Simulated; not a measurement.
# HRh2: a trial structure relaxed, part 2 of 3

Aim: relax HRh2 from this start, cubic Laves (C15) type (Fd-3m, No. 227), and see where it ends.

DFT PBE, scalar-relativistic, plane waves, PAW. Earlier steps stand in the parts before.

## 4. The relaxation

input.yaml reads:

```yaml
crystal:
  lattice:
    - [0.0, 3.5595765567, 3.5595765567]
    - [3.5595765567, 0.0, 3.5595765567]
    - [3.5595765567, 3.5595765567, 0.0]
  atoms:
    - { symbol: H, position: [0.5, 0.5, 0.5] }
    - { symbol: H, position: [0.75, 0.75, 0.75] }
    - { symbol: Rh, position: [0.125, 0.125, 0.125] }
    - { symbol: Rh, position: [0.625, 0.125, 0.125] }
    - { symbol: Rh, position: [0.125, 0.125, 0.625] }
    - { symbol: Rh, position: [0.125, 0.625, 0.125] }
basis:
  ecutwfc: 420
kpoints:
  mp_grid: { grid: [10, 10, 10] }
hamiltonian:
  xc: pbe
scf:
  occupations: { method: gaussian, width: 0.1 }
output:
  forces: true
  stress: true
  eigenvalues: true
relax:
  adjacent_minimum: "off"
  f_tol: 0.01
  max_steps: 80
  cell: { stress_tol: 0.05 }
```

Started as:

```bash
$ dft run input.yaml --threads 1 --pin off --max-ram 2560MiB --backend cpu --events-out ev --progress --plain --runs-dir out
```

Log:

```text
Warning: RAYON_NUM_THREADS=1 ignored (pool sized by the plan → 1); use --threads N
Engine: dft, aarch64-unknown-linux-gnu
Pseudopotentials: kind: paw
Pseudopotential: H, paw, valence charge 1, recommended cutoff 420 eV (normal), H.paw
Pseudopotential: Rh, paw, valence charge 17, recommended cutoff 420 eV (normal), Rh.paw
Functional definition: PBE
  parameter kappa = 0.804
  parameter beta = 0.06672455060314922
  exchange = pbe_x(kappa = kappa, mu = beta*pi^2/3)
  correlation = pbe_c(beta = beta)
Crystal: 6 atoms, lattice volume = 90.204 Å³
Basis set: ecut = 420 eV, 1807 PW (Γ), exchange–correlation on 72×72×72 points (8 copies of the dense FFT grid, shifted against one another)
Bands: 42, of which v1, the nominal top of the filled ones, is band 35 counted from 1 (34 counted from 0)
Symmetry: 48 space group operations
Space group: Fd-3m (ITA 227), of the structure as read, at distance tolerance 4.5e-5 Å
k-points: 47 of 1000
Non-local potential: H, projectors of the file, l = 0: 2, l = 1: 1
Non-local potential: Rh, projectors of the file, l = 0: 3, l = 1: 2, l = 2: 2, l = 3: 1
PAW form: soft (Blöchl's): semilocal exchange-correlation on the pseudo side does not see the compensation charge
PAW one-centre angular grid: H, 110 points (default); XC on 64 Gauss nodes
PAW one-centre angular grid: Rh, 590 points (default); XC on 64 Gauss nodes
Initial density: superposition of atomic densities (neutral atoms: chi_scale 0, normalization atom), corrected by the library's trained network
Initial wavefunctions: pseudopotential atomic-orbital guess
Functional: x = pbe(κ = 0.804, μ = 0.2195149727645171), c = pbe(β = 0.06672455060314922)
SCF iter   1: F=—  HF=-25634.231679 eV  |F-HF|=—  |Δ(HF+E_count)|=         —  Δρ=2.87e-2  dr2=5.02e-1  ethr=1.77e-3  ⟨swp⟩=5.3  Hψ=6896  notcnv=0
preconditioner: auto → Kerker (q_TF=auto, 2.615 Å⁻¹)  [metal: Δε(μ)=0.009 eV  Ē_g=4.442 eV  σ=0.100 eV  W_gap=0.05  n_scr=26 (ndim 8)  ℏωp=24.1 eV  f_vac=0.000  D(μ)=12.10/eV (n_scr^D=168)]
SCF iter   2: F=—  HF=-25634.185762 eV  |F-HF|=—  |Δ(HF+E_count)|=   4.59e-2  Δρ=1.38e-2  dr2=1.40e-1  ethr=7.18e-4  ⟨swp⟩=1.0  Hψ=2351  notcnv=0
SCF iter   3: F=—  HF=-25634.167123 eV  |F-HF|=—  |Δ(HF+E_count)|=   1.86e-2  Δρ=1.94e-3  dr2=4.73e-3  ethr=2.00e-4  ⟨swp⟩=1.1  Hψ=1925  notcnv=0
SCF iter   4: F=—  HF=-25634.166968 eV  |F-HF|=—  |Δ(HF+E_count)|=   1.55e-4  Δρ=5.89e-4  dr2=1.59e-4  ethr=6.75e-6  ⟨swp⟩=1.7  Hψ=2103  notcnv=0
SCF iter   5: F=—  HF=-25634.167008 eV  |F-HF|=—  |Δ(HF+E_count)|=   4.00e-5  Δρ=1.88e-4  dr2=2.85e-5  ethr=2.27e-7  ⟨swp⟩=2.3  Hψ=2551  notcnv=0
SCF iter   6: F=—  HF=-25634.167018 eV  |F-HF|=—  |Δ(HF+E_count)|=   1.03e-5  Δρ=7.57e-5  dr2=5.07e-6  ethr=4.07e-8  ⟨swp⟩=2.0  Hψ=2386  notcnv=0  defer=3
SCF iter   7: F=—  HF=-25634.167020 eV  |F-HF|=—  |Δ(HF+E_count)|=   1.89e-6  Δρ=2.74e-5  dr2=2.27e-7  ethr=7.25e-9  ⟨swp⟩=2.1  Hψ=2618  notcnv=0  defer=3
SCF iter   8: F=-25634.167020 eV  HF=-25634.167020 eV  |F-HF|=4.03e-9  |Δ(HF+E_count)|=   5.96e-8  Δρ=7.34e-6  dr2=1.58e-8  ethr=1.43e-10  ⟨swp⟩=7.3  Hψ=6985  notcnv=0
SCF 1 converged in 8 iterations: F = -25634.167020 eV  dr2 = 1.58e-8
relax step   1: F+E_penalty+E_count = -25634.16702007 eV  Δ(F+E_penalty+E_count) = +0.000e0 eV  max|allowed force component| = 1.325e-19 eV/Å  Δτ_max = 0.0000 Å  P = +0.262 GPa  Ω = 90.204 Å³  (8 SCF iters, dr2 threshold 1.00e-7 eV, accepted)
Crystal: 6 atoms, lattice volume = 90.437 Å³
Initial density: handed on by an earlier stage of this run
Initial wavefunctions: those handed on with the density
iter 1 solved again at ethr=1.07e-8 eV; its pass at ethr=3.10e-3 eV (dr2=7.46e-6 eV) is discarded
SCF iter   1: F=—  HF=-25634.167001 eV  |F-HF|=—  |Δ(HF+E_count)|=         —  Δρ=1.61e-4  dr2=1.98e-5  ethr=1.07e-8  ⟨swp⟩=3.0  Hψ=9336  notcnv=0
eigensolver tolerance schedule calibrated: the retry pair's looser diagonalisation under-reported the residual by θ = 0.62 (0.11/decade); ethr = c·dr2/N_el runs at the constant in force after the calibration composes with the one it found (an armed cap, an earlier calibration), c = 7.7e-2
preconditioner: auto → Kerker (q_TF=auto, 2.614 Å⁻¹)  [metal: Δε(μ)=0.011 eV  Ē_g=4.392 eV  σ=0.100 eV  W_gap=0.06  n_scr=26 (ndim 8)  ℏωp=24.1 eV  f_vac=0.000  D(μ)=13.20/eV (n_scr^D=180)]
SCF iter   2: F=—  HF=-25634.167000 eV  |F-HF|=—  |Δ(HF+E_count)|=   1.38e-6  Δρ=8.07e-5  dr2=4.06e-6  ethr=1.07e-8  ⟨swp⟩=2.6  Hψ=2984  notcnv=0
iter 3 did not close the SCF: its close was put off for the readings that it lacked (scf_convergence_deferred on its scf_iter line)
SCF iter   3: F=-25634.167000 eV  HF=-25634.167000 eV  |F-HF|=1.69e-8  |Δ(HF+E_count)|=   1.76e-7  Δρ=1.65e-5  dr2=1.43e-7  ethr=4.46e-9  ⟨swp⟩=2.3  Hψ=2962  notcnv=0
iter 4 did not close the SCF: its close was put off for the readings that it lacked (scf_convergence_deferred on its scf_iter line)
SCF iter   4: F=-25634.167000 eV  HF=-25634.167000 eV  |F-HF|=4.84e-10  |Δ(HF+E_count)|=   2.61e-8  Δρ=3.88e-6  dr2=1.24e-8  ethr=1.56e-10  ⟨swp⟩=2.2  Hψ=2510  notcnv=0
iter 5 did not close the SCF: its close was put off for the readings that it lacked (scf_convergence_deferred on its scf_iter line)
SCF iter   5: F=-25634.167000 eV  HF=-25634.167000 eV  |F-HF|=1.13e-10  |Δ(HF+E_count)|=   1.83e-9  Δρ=1.07e-6  dr2=8.02e-10  ethr=1.36e-11  ⟨swp⟩=2.2  Hψ=2872  notcnv=0
SCF iter   6: F=-25634.167000 eV  HF=-25634.167000 eV  |F-HF|=1.46e-11  |Δ(HF+E_count)|=  1.71e-10  Δρ=3.19e-7  dr2=5.66e-11  ethr=1.00e-12  ⟨swp⟩=1.0  Hψ=4811  notcnv=0
SCF 2 converged in 6 iterations: F = -25634.167000 eV  dr2 = 5.66e-11
relax step   2: F+E_penalty+E_count = -25634.16699995 eV  Δ(F+E_penalty+E_count) = +2.012e-5 eV  max|allowed force component| = 1.349e-18 eV/Å  Δτ_max = 0.0000 Å  P = -0.068 GPa  Ω = 90.437 Å³  energy of the carried Pulay correction = -1.601e-4 eV  (6 SCF iters, dr2 threshold 1.71e-7 eV, accepted)
Crystal: 6 atoms, lattice volume = 90.388 Å³
iter 1 solved again at ethr=4.94e-10 eV; its pass at ethr=3.10e-3 eV (dr2=3.46e-7 eV) is discarded
SCF iter   1: F=—  HF=-25634.167043 eV  |F-HF|=—  |Δ(HF+E_count)|=         —  Δρ=3.37e-5  dr2=8.57e-7  ethr=4.94e-10  ⟨swp⟩=3.0  Hψ=9267  notcnv=0
preconditioner: auto → Kerker (q_TF=auto, 2.615 Å⁻¹)  [metal: Δε(μ)=0.011 eV  Ē_g=4.394 eV  σ=0.100 eV  W_gap=0.06  n_scr=26 (ndim 8)  ℏωp=24.1 eV  f_vac=0.000  D(μ)=13.18/eV (n_scr^D=180)]
SCF iter   2: F=—  HF=-25634.167043 eV  |F-HF|=—  |Δ(HF+E_count)|=   6.49e-7  Δρ=1.68e-5  dr2=1.75e-7  ethr=4.94e-10  ⟨swp⟩=2.6  Hψ=2944  notcnv=0
iter 3 did not close the SCF: its close was put off for the readings that it lacked (scf_convergence_deferred on its scf_iter line)
SCF iter   3: F=-25634.167043 eV  HF=-25634.167043 eV  |F-HF|=9.75e-10  |Δ(HF+E_count)|=   6.59e-9  Δρ=3.48e-6  dr2=6.22e-9  ethr=2.50e-10  ⟨swp⟩=2.6  Hψ=2911  notcnv=0
iter 4 did not close the SCF: its close was put off for the readings that it lacked (scf_convergence_deferred on its scf_iter line)
SCF iter   4: F=-25634.167043 eV  HF=-25634.167043 eV  |F-HF|=3.64e-11  |Δ(HF+E_count)|=   1.36e-9  Δρ=7.84e-7  dr2=4.98e-10  ethr=8.89e-12  ⟨swp⟩=2.1  Hψ=2329  notcnv=0
iter 5 did not close the SCF: its close was put off for the readings that it lacked (scf_convergence_deferred on its scf_iter line)
SCF iter   5: F=-25634.167043 eV  HF=-25634.167043 eV  |F-HF|=3.64e-12  |Δ(HF+E_count)|=  9.46e-11  Δρ=2.05e-7  dr2=2.82e-11  ethr=1.00e-12  ⟨swp⟩=2.1  Hψ=2395  notcnv=0
SCF iter   6: F=-25634.167043 eV  HF=-25634.167043 eV  |F-HF|=1.09e-11  |Δ(HF+E_count)|=  3.64e-12  Δρ=6.05e-8  dr2=2.24e-12  ethr=1.00e-12  ⟨swp⟩=1.0  Hψ=4136  notcnv=0
SCF 3 converged in 6 iterations: F = -25634.167043 eV  dr2 = 2.24e-12
relax step   3: F+E_penalty+E_count = -25634.16704347 eV  Δ(F+E_penalty+E_count) = -4.351e-5 eV  max|allowed force component| = 1.060e-18 eV/Å  Δτ_max = 0.0000 Å  P = -0.000 GPa  Ω = 90.388 Å³  energy of the carried Pulay correction = -1.269e-4 eV  (6 SCF iters, dr2 threshold 1.17e-8 eV, accepted)
Initial wavefunctions: pseudopotential atomic-orbital guess (no wavefunctions were taken with the density)
iter 1 solved again at ethr=1.61e-7 eV; its pass at ethr=3.10e-3 eV (dr2=1.13e-4 eV) is discarded
SCF iter   1: F=—  HF=-25634.167174 eV  |F-HF|=—  |Δ(HF+E_count)|=         —  Δρ=7.25e-6  dr2=9.80e-9  ethr=1.61e-7  ⟨swp⟩=3.0  Hψ=11347  notcnv=0
eigensolver tolerance schedule: the retry pair's looser diagonalisation over-reported the residual by 11528.94 of it (diagonalisation noise at 1.50 of the residual, at the tolerance the schedule requests for it); recorded, not acted on — ethr = c·dr2/N_el stays at c = 1.0e-1
SCF iter   2: F=—  HF=-25634.167174 eV  |F-HF|=—  |Δ(HF+E_count)|=   5.87e-7  Δρ=3.02e-6  dr2=1.32e-9  ethr=1.40e-11  ⟨swp⟩=3.2  Hψ=4639  notcnv=0
SCF iter   3: F=—  HF=-25634.167174 eV  |F-HF|=—  |Δ(HF+E_count)|=   2.54e-9  Δρ=8.86e-7  dr2=1.68e-10  ethr=1.89e-12  ⟨swp⟩=2.0  Hψ=3535  notcnv=0
iter 4 did not close the SCF: its close was put off for the readings that it lacked (scf_convergence_deferred on its scf_iter line)
SCF iter   4: F=-25634.167174 eV  HF=-25634.167174 eV  |F-HF|=1.46e-11  |Δ(HF+E_count)|=  2.33e-10  Δρ=2.08e-7  dr2=1.83e-11  ethr=1.00e-12  ⟨swp⟩=1.6  Hψ=2044  notcnv=0
iter 5 did not close the SCF: its close was put off for the readings that it lacked (scf_convergence_deferred on its scf_iter line)
SCF iter   5: F=-25634.167174 eV  HF=-25634.167174 eV  |F-HF|=1.09e-11  |Δ(HF+E_count)|=    0.00e0  Δρ=6.47e-8  dr2=3.06e-12  ethr=1.00e-12  ⟨swp⟩=1.0  Hψ=1974  notcnv=0
iter 6 did not close the SCF: its close was put off for the readings that it lacked (scf_convergence_deferred on its scf_iter line)
SCF iter   6: F=-25634.167174 eV  HF=-25634.167174 eV  |F-HF|=3.64e-12  |Δ(HF+E_count)|=  1.46e-11  Δρ=1.10e-8  dr2=6.45e-14  ethr=1.00e-12  ⟨swp⟩=1.0  Hψ=1974  notcnv=0
iter 7 did not close the SCF: its close was put off for the readings that it lacked (scf_convergence_deferred on its scf_iter line)
SCF iter   7: F=-25634.167174 eV  HF=-25634.167174 eV  |F-HF|=7.28e-12  |Δ(HF+E_count)|=  1.46e-11  Δρ=2.73e-9  dr2=7.21e-15  ethr=1.00e-12  ⟨swp⟩=1.0  Hψ=1974  notcnv=0
SCF iter   8: F=-25634.167174 eV  HF=-25634.167174 eV  |F-HF|=0.00e0  |Δ(HF+E_count)|=  7.28e-12  Δρ=8.51e-10  dr2=4.94e-16  ethr=1.00e-12  ⟨swp⟩=1.0  Hψ=4136  notcnv=0
SCF 4 converged in 8 iterations: F = -25634.167174 eV  dr2 = 4.94e-16
relax step   4: F+E_penalty+E_count = -25634.16717390 eV  Δ(F+E_penalty+E_count) = -1.304e-4 eV  max|allowed force component| = 1.114e-18 eV/Å  Δτ_max = 0.0000 Å  P = -0.001 GPa  Ω = 90.388 Å³  stress off target by 8.11e-4 GPa  SCF on the basis re-selected at this cell (its energy is not comparable with the rows above)  (8 SCF iters)
basis re-selected at this cell: Δ(F+E_penalty+E_count) = -1.304e-4 eV, ΔP = -0.001 GPa vs the last step (what re-selecting the basis moved, of the pressure what is left beyond the Pulay correction that the steps carried, after the strain that the cell walked since its last selection, with what the two solves' SCF thresholds leave and, on support functions, any second-order correction that the steps lacked; it is no measure of the basis error at this ecutwfc). This SCF's stress stands 8.11e-4 GPa from its target on what of the cell is left free (relax.cell.stress_tol is 5.00e-2 GPa) and its largest allowed force component is 1.11e-18 eV/Å (relax.f_tol is 1.00e-2 eV/Å): within both
SCF converged after 8 iterations
Free energy (F): -25634.167174 eV
Harris-Foulkes:  -25634.167174 eV  (|F-HF|=0.00e0)
Internal energy: -25634.101252 eV  (E = F + TS)
E sigma→0 (E₀):  -25634.134213 eV
Entropy (-TS):   -0.065922 eV (-10.987 meV/atom)
Fermi energy:    11.892851 eV
--- Per-component energies (eV) ---
  E_band       = -990.971832
  E_kinetic    = 2310.637856
  E_local      = -10463.289384  (includes V_loc(G=0)·N_el)
  E_nonlocal   = 1432.945957
  E_hartree    = 3972.938263
  E_xc         = -895.819098
  E_vxc        = -1124.352690  (∫ρ·V_xc dr)
  E_paw        = -14353.210812  (= ΣΔE_a)
  E_vpaw       = -1092.792134  (= ΣTr[D̂ρ^β])
  E_aug_tail   = 0.002036  (compensation charges beyond the density's cutoff)
  E_ewald      = -7638.306070
  E_smearing   = -0.065922  (= −TS)
  E_closure    = -0.000000  (closes the sum)
  Σ components = -25634.167174   (vs F -25634.167174, Δ=0.00e0)
--- Forces (eV/Å), atoms counted from 1 ---
  atom   1  H      0.00000000     0.00000000     0.00000000
  atom   2  H     -0.00000000    -0.00000000    -0.00000000
  atom   3  Rh     0.00000000    -0.00000000     0.00000000
  atom   4  Rh     0.00000000    -0.00000000    -0.00000000
  atom   5  Rh     0.00000000    -0.00000000     0.00000000
  atom   6  Rh     0.00000000    -0.00000000     0.00000000
  max |Σ_I F_I| component: 3.61e-19 eV/Å
--- Stress (GPa, compression-positive) ---
       -0.000811       0.000000       0.000000
        0.000000      -0.000811      -0.000000
        0.000000       0.000000      -0.000811
  P = ⅓ Tr σ = -0.0008 GPa (-0.008 kbar)
--- Band table (eV; the first three rows and the last of 47) ---
  k-point 0: bands = ["-66.4040", "-66.2314", "-66.2314", "-66.2314", "-35.2952", "-34.5228", "-34.5228", "-34.5228", "-34.1892", "-34.1892", "-33.8972", "-33.8972", "-33.8972", "-33.7895", "-33.7895", "-33.7895", "4.5873", "6.2104", "6.9794", "6.9794", "6.9794", "8.0298", "8.0298", "8.7949", "8.7949", "8.7949", "11.2962", "11.8023", "11.8023", "11.8023", "11.8703", "11.8703", "11.8703", "12.0050", "12.0050", "14.0768", "14.0768", "14.0768", "14.3167", "15.7224", "15.9794", "15.9794"]
  k-point 1: bands = ["-66.4009", "-66.2346", "-66.2314", "-66.2314", "-35.2773", "-34.5232", "-34.5156", "-34.5156", "-34.1853", "-34.1853", "-33.9170", "-33.9004", "-33.9004", "-33.7982", "-33.7982", "-33.7895", "4.6813", "6.2944", "6.9994", "7.0488", "7.0488", "8.0701", "8.0701", "8.7297", "8.8524", "8.8524", "11.3548", "11.6766", "11.7187", "11.7187", "11.7965", "11.8542", "11.8542", "11.9455", "11.9455", "13.7245", "13.7245", "13.9174", "14.0767", "15.5183", "16.2542", "16.2542"]
  k-point 2: bands = ["-66.3921", "-66.2435", "-66.2314", "-66.2314", "-35.2276", "-34.5248", "-34.4965", "-34.4965", "-34.1726", "-34.1726", "-33.9714", "-33.9130", "-33.9130", "-33.8195", "-33.8195", "-33.7894", "4.9417", "6.5415", "7.0655", "7.2339", "7.2339", "8.1966", "8.1966", "8.5787", "9.0310", "9.0310", "11.0172", "11.3824", "11.3824", "11.5827", "11.7816", "11.7954", "11.7954", "11.8915", "11.8915", "13.0127", "13.0127", "13.1296", "14.0766", "15.0910", "16.6944", "16.6944"]
  k-point 46: bands = ["-66.3182", "-66.3182", "-66.2314", "-66.2314", "-34.8208", "-34.8208", "-34.3481", "-34.3481", "-34.1446", "-34.1446", "-34.0599", "-34.0599", "-33.9360", "-33.9360", "-33.8694", "-33.8694", "7.1536", "7.1536", "7.8303", "7.8303", "8.3811", "8.3811", "8.8982", "8.8982", "9.3815", "9.3815", "9.9532", "9.9532", "10.5742", "10.5742", "10.7354", "10.7354", "10.9383", "10.9383", "11.8358", "11.8358", "12.3086", "12.3086", "12.6601", "12.6601", "16.5397", "16.5397"]
--- Relaxed structure (3 steps of the walk, 3 accepted, 1 SCFs on fresh bases) ---
  F+E_penalty+E_count = -25634.16717390 eV   max|allowed force component| = 1.114e-18 eV/Å   (the final SCF, on the basis selected at the relaxed cell)
  cell:  # Å, volume = 90.3884 Å³
    - [5.891523913035525e-35, 3.5620032033890436, 3.5620032033890436]
    - [3.5620032033890436, 7.643058049343385e-35, 3.5620032033890436]
    - [3.5620032033890436, 3.5620032033890436, 2.069994888363833e-35]
  atoms:
    - { symbol: H, position: [0.5, 0.5, 0.5] }
    - { symbol: H, position: [0.75, 0.75, 0.75] }
    - { symbol: Rh, position: [0.125, 0.125, 0.125] }
    - { symbol: Rh, position: [0.625, 0.125, 0.125] }
    - { symbol: Rh, position: [0.125, 0.125, 0.625] }
    - { symbol: Rh, position: [0.125, 0.625, 0.125] }
```

It took 39 s on 1 thread of Arm Neoverse V2, shared host; peak memory 0.43 GiB.

The steps of the relaxation:

```
step  energy from step 1 (eV/cell)  largest force component (eV/Å)  pressure (GPa)  volume (Å³)
   1                        0.0000                          0.0000            0.26        90.20
   2                        0.0000                          0.0000           -0.07        90.44
   3                        0.0000                          0.0000            0.00        90.39
   4                       -0.0002                          0.0000            0.00        90.39
```

Step 1 is the start. Step 4 repeats the geometry before it on a plane-wave basis chosen anew for that cell, so its energy need not be comparable with the rows above.

Lengths and angles in the start's conventional setting:

|  | before | after | change |
| --- | --- | --- | --- |
| a (Å) | 7.119 | 7.124 | +0.1 % |
| b (Å) | 7.119 | 7.124 | +0.1 % |
| c (Å) | 7.119 | 7.124 | +0.1 % |
| volume (Å³/atom) | 15.03 | 15.06 | +0.2 % |
| shortest distance (Å) | 2.517 | 2.519 | +0.1 % |
| space group (0.01 Å) | Fd-3m | Fd-3m | same |

Forces and stress were held to the start's 48 operations: a distortion of lower symmetry was not tested.

## 5. Reference for the rattle test

input.yaml reads:

```yaml
crystal:
  lattice:
    - [0.0, 3.5620032034, 3.5620032034]
    - [3.5620032034, 0.0, 3.5620032034]
    - [3.5620032034, 3.5620032034, 0.0]
  atoms:
    - { symbol: H, position: [0.5, 0.5, 0.5] }
    - { symbol: H, position: [0.75, 0.75, 0.75] }
    - { symbol: Rh, position: [0.125, 0.125, 0.125] }
    - { symbol: Rh, position: [0.625, 0.125, 0.125] }
    - { symbol: Rh, position: [0.125, 0.125, 0.625] }
    - { symbol: Rh, position: [0.125, 0.625, 0.125] }
basis:
  ecutwfc: 420
kpoints:
  mp_grid: { grid: [6, 6, 6] }
hamiltonian:
  xc: pbe
scf:
  occupations: { method: gaussian, width: 0.1 }
output:
  forces: true
  stress: true
  eigenvalues: true
```

Started as:

```bash
$ dft run input.yaml --threads 1 --pin off --max-ram 2560MiB --backend cpu --events-out ev --progress --plain --runs-dir out
```

Log (excerpt; [...] marks lines left out):

```text
[...]
SCF converged after 7 iterations
Free energy (F): -25634.131725 eV
[...]
E sigma→0 (E₀):  -25634.101921 eV
Entropy (-TS):   -0.059607 eV (-9.934 meV/atom)
Fermi energy:    11.905024 eV
[...]
--- Forces (eV/Å), atoms counted from 1 ---
  atom   1  H     -0.00000000     0.00000000    -0.00000000
  atom   2  H     -0.00000000     0.00000000    -0.00000000
  atom   3  Rh     0.00000000    -0.00000000    -0.00000000
  atom   4  Rh     0.00000000    -0.00000000     0.00000000
  atom   5  Rh     0.00000000     0.00000000     0.00000000
  atom   6  Rh     0.00000000    -0.00000000     0.00000000
[...]
--- Stress (GPa, compression-positive) ---
        0.046193       0.000000      -0.000000
        0.000000       0.046193       0.000000
       -0.000000      -0.000000       0.046193
  P = ⅓ Tr σ = 0.0462 GPa (0.462 kbar)
--- Band table (eV; the first three rows and the last of 16) ---
[...]
```

It took 3.1 s on 1 thread of Arm Neoverse V2, shared host; peak memory 0.35 GiB.

[end of part 2 of 3]
